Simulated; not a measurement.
**Ca3BiB: one candidate of a structure search**

Where does this trial cell of Ca3BiB go when cell and atoms are let free?

Computed with an electronic-structure code (DFT PBE, scalar-relativistic, plane waves, PAW, unless a step's input says otherwise).

## (1) The system as given

The structure is tetragonal, space group P4mm (No. 99). Conventional cell: a = 5.367 Å, b = 5.367 Å, c = 5.367 Å, α = 90.00°, β = 90.00°, γ = 90.00°. Ca (site symmetry 2mm) is surrounded by 2 B at 2.69 Å. Around Ca (site symmetry 4mm) lie 2 B at 2.56 to 2.81 Å. B (site symmetry 4mm) has 6 Ca at 2.56 to 2.81 Å in its first shell of neighbours. Bi (site symmetry 4mm) is surrounded by 12 Ca at 3.71 to 3.88 Å.

Structure file:

```
CELL_PARAMETERS angstrom
5.36704 0.00000 0.00000
0.00000 5.36704 0.00000
0.00000 0.00000 5.36704
ATOMIC_POSITIONS crystal
Ca 0.00000 0.50000 0.00000
Ca 0.50000 0.00000 0.00000
Ca 0.00000 0.00000 0.50000
B 0.00000 0.00000 0.97668
Bi 0.50000 0.50000 0.47668
```

A structure generator made this guess: antiperovskite family, tilts a0a0a0, polar shift along [001] (P4mm, No. 99). Its size is a rough estimate.

## (2) The guess as it stands, on a coarse mesh

File input.yaml:

```yaml
crystal:
  lattice:
    - [5.36703938, 0.0, 0.0]
    - [0.0, 5.36703938, 0.0]
    - [0.0, 0.0, 5.36703938]
  atoms:
    - { symbol: Ca, position: [0.0, 0.5, 0.0] }
    - { symbol: Ca, position: [0.5, 0.0, 0.0] }
    - { symbol: Ca, position: [0.0, 0.0, 0.5] }
    - { symbol: B, position: [0.0, 0.0, 0.9766811] }
    - { symbol: Bi, position: [0.5, 0.5, 0.4766811] }
basis:
  ecutwfc: 420
kpoints:
  mp_grid: { grid: [4, 4, 4] }
hamiltonian:
  xc: pbe
scf:
  occupations: { method: gaussian, width: 0.1 }
  lower_state_search: "off"
output:
  forces: true
  stress: true
  eigenvalues: true
```

Command:

```sh
$ dft run input.yaml --threads 1 --pin off --max-ram 2560MiB --backend cpu --events-out ev --progress --plain --runs-dir out
```

Log (excerpt; [...] marks lines left out):

```text
[...]
SCF converged after 7 iterations
Free energy (F): -18003.792467 eV
[...]
E sigma→0 (E₀):  -18003.771184 eV
Entropy (-TS):   -0.042568 eV (-8.514 meV/atom)
Fermi energy:    6.056000 eV
[...]
--- Forces (eV/Å), atoms counted from 1 ---
  atom   1  Ca     0.00000000     0.00000000    -0.06346688
  atom   2  Ca     0.00000000     0.00000000    -0.06346688
  atom   3  Ca    -0.00000000     0.00000000    -0.44410058
  atom   4  B     -0.00000000     0.00000000     0.47913748
  atom   5  Bi    -0.00000000     0.00000000     0.09184329
[...]
--- Stress (GPa, compression-positive) ---
       -2.783792       0.000000       0.000000
        0.000000      -2.783792       0.000000
        0.000000       0.000000      -2.483979
  P = ⅓ Tr σ = -2.6839 GPa (-26.839 kbar)
--- Band table (eV; the first three rows and the last of 18) ---
[...]
```

Run time: 13 s. Hardware: 1 thread of Arm Neoverse N1, shared host; peak memory 0.35 GiB.

The probe gives pressure -2.7 GPa, largest force 0.48 eV/Å, gap on this mesh none (metal). A cheap, loose relaxation comes first.

[end of part 1 of 3]
